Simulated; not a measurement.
**wB97X/def2-SVP run of BGeH4Cl (SMILES Cl[BH][GeH3])**

Aim: the vertical singlet–triplet gap of BGeH4Cl at wB97X/def2-SVP, from 2 runs. 

Program for the calculation: unnamed code.

59 further runs of the same task are left out: 59 set aside as unsound or not needed. Runs told in other sessions of the task aren't counted.

### 1 The structure to begin with

BGeH4Cl: 7 atoms, total charge 0, spin state singlet. SMILES: `Cl[BH][GeH3]`. The shape is that of a PBE0-D4/def2-TZVP optimisation.

Bond lengths: Cl1–B2 1.738 Å, B2–Ge3 2.066 Å, B2–H4 1.193 Å, Ge3–H5 1.539 Å, Ge3–H6 1.539 Å, Ge3–H7 1.537 Å. Angles: Cl1–B2–Ge3 119.4°, Cl1–B2–H4 116.1°, Ge3–B2–H4 124.5°, B2–Ge3–H5 109.7°, B2–Ge3–H6 109.9°, B2–Ge3–H7 112.6°, H5–Ge3–H6 107.5°, H5–Ge3–H7 108.4°, H6–Ge3–H7 108.5°.

### 2 The energy at wB97X/def2-SVP

Input file molecule.yaml:

```yaml
basis:
  gaussian:
    orbitals: def2-SVP
crystal:
  periodic: [false, false, false]
  atoms:
    - symbol: Cl
      position_ang: [-1.976000, -1.523900, 0.066800]
    - symbol: B
      position_ang: [-0.280900, -1.157900, 0.180500]
    - symbol: Ge
      position_ang: [0.359600, 0.783200, -0.117500]
    - symbol: H
      position_ang: [0.439400, -2.075400, 0.430000]
    - symbol: H
      position_ang: [-0.028000, 1.247000, -1.533300]
    - symbol: H
      position_ang: [-0.333800, 1.724000, 0.884000]
    - symbol: H
      position_ang: [1.881000, 0.935000, 0.043800]
hamiltonian:
  xc: {name: wB97X}
accuracy: high
output: {orbitals: {seedname: orbitals}}
```

On the command line:

```bash
$ dft run molecule.yaml --threads 1 --pin off --max-ram 2610MiB --events-out events.jsonl --progress --plain --runs-dir runs
```

Standard output:

```text
Warning: RAYON_NUM_THREADS=1 ignored (pool sized by the plan → 1); use --threads N
Functional definition: wB97X
  name "wB97X"
  parameter omega = 0.3/bohr
  parameter cx = 0.157706
  parameter cx1 = 0.726479
  parameter cx2 = 1.04760
  parameter cx3 = -5.70635
  parameter cx4 = 13.2794
  parameter css1 = -4.33879
  parameter css2 = 18.2308
  parameter css3 = -31.7430
  parameter css4 = 17.2901
  parameter cos1 = 2.37031
  parameter cos2 = -11.3995
  parameter cos3 = 6.58405
  parameter cos4 = -3.78132
  exchange = spin_sum(e_x_unif_sr(omega)*poly(b97_u_x, 1 - cx, cx1, cx2, cx3, cx4)) + cx*exact_x_sr(omega)
      + exact_x_lr(omega)
  correlation = spin_sum(e_c_pw_same_spin*poly(b97_u_same, 1, css1, css2, css3, css4))
      + integral(e_c_pw_opposite_spin*poly(b97_u_opposite, 1, cos1, cos2, cos3, cos4))
1778 factors; integrals over basis functions are off by at most 4.7e-9 eV
350 factors; integrals over basis functions are off by at most 2.2e-9 eV
mean field evaluation 1: about -69771.5796 eV, gradient 1.5e1 eV
mean field evaluation 2: about -69771.8994 eV, gradient 1.1e1 eV
mean field evaluation 4: about -69772.0423 eV, gradient 3.7e-1 eV
mean field evaluation 8: about -69772.1092 eV, gradient 3.5e-2 eV
mean field evaluation 16: about -69772.1092 eV, gradient 1.7e-5 eV
mean field -69772.10918246 eV, -2564.0777192211 hartree, gradient 3.4e-8 eV, S^2 0.000000; 0 other end points of the search recorded, 0 dependent functions left out
reference -69772.10917967 eV, -2564.0777191187 hartree; 29, 29 occupied and 55, 55 virtual orbitals, 1778 factors
Total energy: -69772.10917967 eV, -2564.0777191187 hartree
```

Wall time 25 s (1 thread of Arm Neoverse V2, shared host); peak memory 0.47 GiB.

### 3 The triplet, same level

Input file in.yaml:

```yaml
crystal:
  periodic: [false, false, false]
  atoms:
    - symbol: Cl
      position_ang: [-1.976000, -1.523900, 0.066800]
    - symbol: B
      position_ang: [-0.280900, -1.157900, 0.180500]
    - symbol: Ge
      position_ang: [0.359600, 0.783200, -0.117500]
    - symbol: H
      position_ang: [0.439400, -2.075400, 0.430000]
    - symbol: H
      position_ang: [-0.028000, 1.247000, -1.533300]
    - symbol: H
      position_ang: [-0.333800, 1.724000, 0.884000]
    - symbol: H
      position_ang: [1.881000, 0.935000, 0.043800]
basis:
  gaussian:
    orbitals: def2-SVP
magnetization:
  spin_polarized: true
  initial_magnetization: 2
hamiltonian:
  xc: {name: wB97X}
accuracy: high
output:
  orbitals: {seedname: orbitals}
```

On the command line:

```bash
$ dft run in.yaml --threads 1 --pin off --max-ram 2610MiB --events-out events.jsonl --progress --plain --runs-dir runs
```

Standard output, shortened:

```text
Warning: RAYON_NUM_THREADS=1 ignored (pool sized by the plan → 1); use --threads N
Functional definition: wB97X
  name "wB97X"
[...]
      + exact_x_lr(omega)
[...]
      + integral(e_c_pw_opposite_spin*poly(b97_u_opposite, 1, cos1, cos2, cos3, cos4))
1778 factors; integrals over basis functions are off by at most 4.7e-9 eV
350 factors; integrals over basis functions are off by at most 2.2e-9 eV
[...]
mean field -69768.38331490 eV, -2563.9407961138 hartree, gradient 9.4e-8 eV, S^2 2.006778; 0 other end points of the search recorded, 0 dependent functions left out
reference -69768.38331239 eV, -2563.9407960217 hartree; 30, 28 occupied and 54, 56 virtual orbitals, 1778 factors
Total energy: -69768.38331239 eV, -2563.9407960217 hartree
```

It took 60 s on 1 thread of Arm Neoverse V2, shared host; peak memory 0.82 GiB.

### 4 What came out

At wB97X/def2-SVP:

| quantity | value |
| --- | --- |
| singlet: total energy | -2564.07772 Eh |
| singlet: HOMO energy | -10.19 eV |
| singlet: LUMO energy | 0.15 eV |
| singlet: HOMO–LUMO gap | 10.35 eV |
| triplet: total energy | -2563.94080 Eh |
| triplet: HOMO energy (highest over α and β) | -6.61 eV |
| triplet: LUMO energy (lowest over α and β) | -3.76 eV |
| triplet: ⟨S²⟩ | 2.007 |
| vertical energy of the triplet above the singlet | 3.726 eV |

**Reading.** At this shape the triplet lies 3.73 eV (86 kcal/mol) above the singlet.
